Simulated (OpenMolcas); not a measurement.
**A workflow on N**

Wanted: a series of 9 runs (ROHF/def2-TZVPP, CASSCF(5,4)/def2-TZVPP, CASPT2(5,4)/def2-TZVPP, CASPT2[IPEA 0](5,4)/def2-TZVPP, SC-NEVPT2(5,4)/def2-TZVPP, PC-NEVPT2(5,4)/def2-TZVPP, MC-PDFT[tPBE](5,4)/def2-TZVPP, MC-PDFT[ftPBE](5,4)/def2-TZVPP, and more) of N. 

The results are computed with OpenMolcas 26.06.

### Step 1. The energy at ROHF/def2-TZVPP (run 1)

step1.inp reads:

```
&GATEWAY
 BasLib=$CurrDir
 Coord
 1
 angstrom
 N        0.000000       0.000000       0.000000
 Basis=def2-TZVPP
 Group=NoSym

&SEWARD

&SCF
 UHF
 Spin=4
 PrOrbitals=1

&RASSCF
 FileOrb=$Project.UnaOrb
 Spin=4
 Nactel=3 0 0
 Inactive=2
 Ras2=3
 OutOrbitals=Canonical
 OrbListing=Nothing
```

The basis set def2-TZVPP is read from a file made from the Basis Set Exchange's data (not shown).

On the command line:

```sh
$ export MOLCAS_MEM=1860
$ pymolcas step1.inp > step1.log
```

Log:

```text
--- Start Module: gateway ---
[...]
--- Stop Module: gateway /rc=_RC_ALL_IS_WELL_ ---
[...]
      Basis functions           31
[...]
--- Start Module: scf ---
[...]
       Convergence after  10 Iterations
[...]
::    Total SCF energy                                -54.4027468846
[...]
      Total spin, S                                     1.5019324654
[...]
--- Stop Module: scf /rc=_RC_ALL_IS_WELL_ ---
[...]
--- Start Module: rasscf ---
[...]
      Number of active orbitals                  3
[...]
      Spin quantum number                      1.5
[...]
      Active orbitals                            3
[...]
      Number of CSFs                             1
[...]
      Number of root(s) required                 1
[...]
      Convergence after  7 iterations
[...]
      printout of CI-coefficients larger than  0.05 for root  1
      energy=     -54.399175
      conf/sym  111     Coeff  Weight
             1  uuu   1.00000 1.00000
      Natural orbitals and occupation numbers for root  1
      sym 1:   1.000000   1.000000   1.000000
      ************************************************************************************************************************
      *                                                    Final results                                                     *
[...]
::    RASSCF root number  1 Total energy:    -54.39917537
[...]
      Total electronic charge=    7.000000
      Total            charge=   -0.000000
[...]
      Dipole Moment (debye):
      Origin of the operator (angstrom)=    0.0000    0.0000    0.0000
                   X= -1.3398E-16               Y=  3.3928E-16               Z=  1.8251E-16           Total=  4.0789E-16
      Quadrupole Moment (debye*angstrom):
[...]
--- Stop Module: rasscf /rc=_RC_ALL_IS_WELL_ ---
[...]
```

Run time: 4.2 s. Hardware: 1 thread of AMD EPYC 7R43 (Zen 3), shared host; peak memory 0.36 GiB.

### Step 2. The N atom: the energy at CASSCF(5,4)/def2-TZVPP (run 2)

step2.input reads:

```
* N CASSCF
&GATEWAY
BasLib = $CurrDir
Coord
1
angstrom
N        0.000000       0.000000       0.000000
Basis = def2-TZVPP
Group = NoSym
&SEWARD
&RASSCF
FileOrb = $CurrDir/step1.RasOrb
Spin = 4
Nactel = 5 0 0
Inactive = 1
Ras2 = 4
OrbListing = Nothing
```

The basis set def2-TZVPP is read from a file made from the Basis Set Exchange's data (not shown).

Run the same way, it converges to -54.39918 Eh (log not shown).

### Step 3. The N atom: a single-point energy at CASPT2(5,4)/def2-TZVPP (run 3)

step3.inp reads:

```
* N CASPT2
&GATEWAY
BASLIB
$CurrDir
COORD
1
angstrom
N        0.000000       0.000000       0.000000
BASIS
def2-TZVPP
GROUP
NoSym
&SEWARD
&RASSCF
FILEORB
$CurrDir/step2.RasOrb
SPIN
4
NACTEL
5 0 0
INACTIVE
1
RAS2
4
ORBLISTING
Nothing
&CASPT2
IPEA
0.25
IMAGINARY
0.1
FROZEN
1
```

The basis set def2-TZVPP is read from a file made from the Basis Set Exchange's data (not shown).

On the command line:

```sh
$ export MOLCAS_MEM=1860
$ pymolcas step3.inp > step3.log
```

Log:

```text
--- Start Module: gateway ---
[...]
--- Stop Module: gateway /rc=_RC_ALL_IS_WELL_ ---
[...]
      Basis functions           31
[...]
--- Start Module: rasscf ---
[...]
      Number of active orbitals                  4
[...]
      Spin quantum number                      1.5
[...]
      Active orbitals                            4
[...]
      Number of CSFs                             4
[...]
      Number of root(s) required                 1
[...]
 ###    WARNING: Problems in orbital optimization.                           ###
 ###############################################################################
  Warning: In symmetry  1, orbital p=   2 has diagonal density matrix element D(p,p) close to two. (2 - D(p,p))=  0.000000E+00
[...]
 ###    WARNING: Problems in orbital optimization.                           ###
 ###############################################################################
  Warning: In symmetry  1, orbital p=   2 has diagonal density matrix element D(p,p) close to two. (2 - D(p,p))=  4.440892E-16
[...]
 ###    WARNING: Problems in orbital optimization.                           ###
 ###############################################################################
  Warning: In symmetry  1, orbital p=   2 has diagonal density matrix element D(p,p) close to two. (2 - D(p,p))=  0.000000E+00
[...]
      Convergence after  4 iterations
[...]
      printout of CI-coefficients larger than  0.05 for root  1
      energy=     -54.399175
      conf/sym  1111     Coeff  Weight
             1  2uuu   1.00000 1.00000
      Natural orbitals and occupation numbers for root  1
      sym 1:   2.000000   1.000000   1.000000   1.000000
      ************************************************************************************************************************
      *                                                    Final results                                                     *
[...]
::    RASSCF root number  1 Total energy:    -54.39917537
[...]
      Total electronic charge=    7.000000
      Total            charge=   -0.000000
[...]
      Dipole Moment (debye):
      Origin of the operator (angstrom)=    0.0000    0.0000    0.0000
                   X= -7.3543E-16               Y= -2.1497E-13               Z= -4.0029E-14           Total=  2.1867E-13
      Quadrupole Moment (debye*angstrom):
[...]
--- Stop Module: rasscf /rc=_RC_ALL_IS_WELL_ ---
[...]
--- Start Module: caspt2 ---
[...]
      E2 (Variational):          -0.1024287706
      Total energy:             -54.5016041447
[...]
      Reference weight:           0.97126
[...]
::    CASPT2 Root  1     Total energy:    -54.50160414
[...]
--- Stop Module: caspt2 /rc=_RC_ALL_IS_WELL_ ---
[...]
```

Wall time 3.3 s (1 thread of AMD EPYC 7R43 (Zen 3), shared host); peak memory 0.37 GiB.

Runs 4 to 8 aren't shown in full; the table further down has their settings and results.

### Step 4. The N atom: a single-point energy at MRCI(5,4)/def2-TZVPP (run 9)

step9.input reads:

```
* N MRCI
>>> EXPORT MOLCAS_PRINT=2

&GATEWAY
  BasLib=$CurrDir
  Coord
  1
  angstrom
  N        0.000000       0.000000       0.000000
  Basis=def2-TZVPP
  Group=NoSym

&SEWARD

&RASSCF
  FileOrb=$CurrDir/step2.RasOrb
  Spin=4
  Nactel=5 0 0
  Inactive=1
  Ras2=4
  OrbListing=Nothing

&MOTRA
  LumOrb
  Frozen=1

&GUGA
  Electrons=5
  Spin=4
  Inactive=0
  Active=4
  CIAll=1

&MRCI
  SDCI
```

The basis set def2-TZVPP is read from a file made from the Basis Set Exchange's data (not shown).

Run the same way, it converges to -54.51341 Eh (log not shown).

### Step 5. All runs side by side

```
run                           level   active rule  inactive  energy (Eh)  dipole moment (D) of the reference  wall time
  1                 ROHF/def2-TZVPP             –         –   -54.399175                                0.00      4.2 s
  2          CASSCF(5,4)/def2-TZVPP  full valence         1   -54.399175                                0.00        3 s
  3          CASPT2(5,4)/def2-TZVPP  full valence         1   -54.501604                                0.00      3.3 s
  4  CASPT2[IPEA 0](5,4)/def2-TZVPP  full valence         1   -54.509580                                0.00      3.3 s
  5       SC-NEVPT2(5,4)/def2-TZVPP  full valence         1   -54.495074                                0.00      3.3 s
  6       PC-NEVPT2(5,4)/def2-TZVPP  full valence         1   -54.495198                                0.00      3.3 s
  7   MC-PDFT[tPBE](5,4)/def2-TZVPP  full valence         1   -54.527981                                0.00      3.3 s
  8  MC-PDFT[ftPBE](5,4)/def2-TZVPP  full valence         1   -54.540283                                0.00      3.6 s
  9            MRCI(5,4)/def2-TZVPP  full valence         1   -54.513410                                0.00      3.6 s
```

### Step 6. Summary of results

| quantity | value |
| --- | --- |
| N atom, run 9: total energy | -54.51341 Eh |
| N atom, run 9: dipole moment (CASSCF density) | 0.00 D |

What this shows: Below the ROHF energy at the same shape and in the same basis (def2-TZVPP): CASSCF(5,4) +0.0 mEh; CASPT2(5,4) -102.4 mEh; CASPT2[IPEA 0](5,4) -110.4 mEh; SC-NEVPT2(5,4) -95.9 mEh; PC-NEVPT2(5,4) -96.0 mEh; MRCI(5,4) -114.2 mEh. Active-space methods hold only the correlation inside their space unless a perturbation or CI step follows. All runs together took 31 s, the longest 4.2 s.
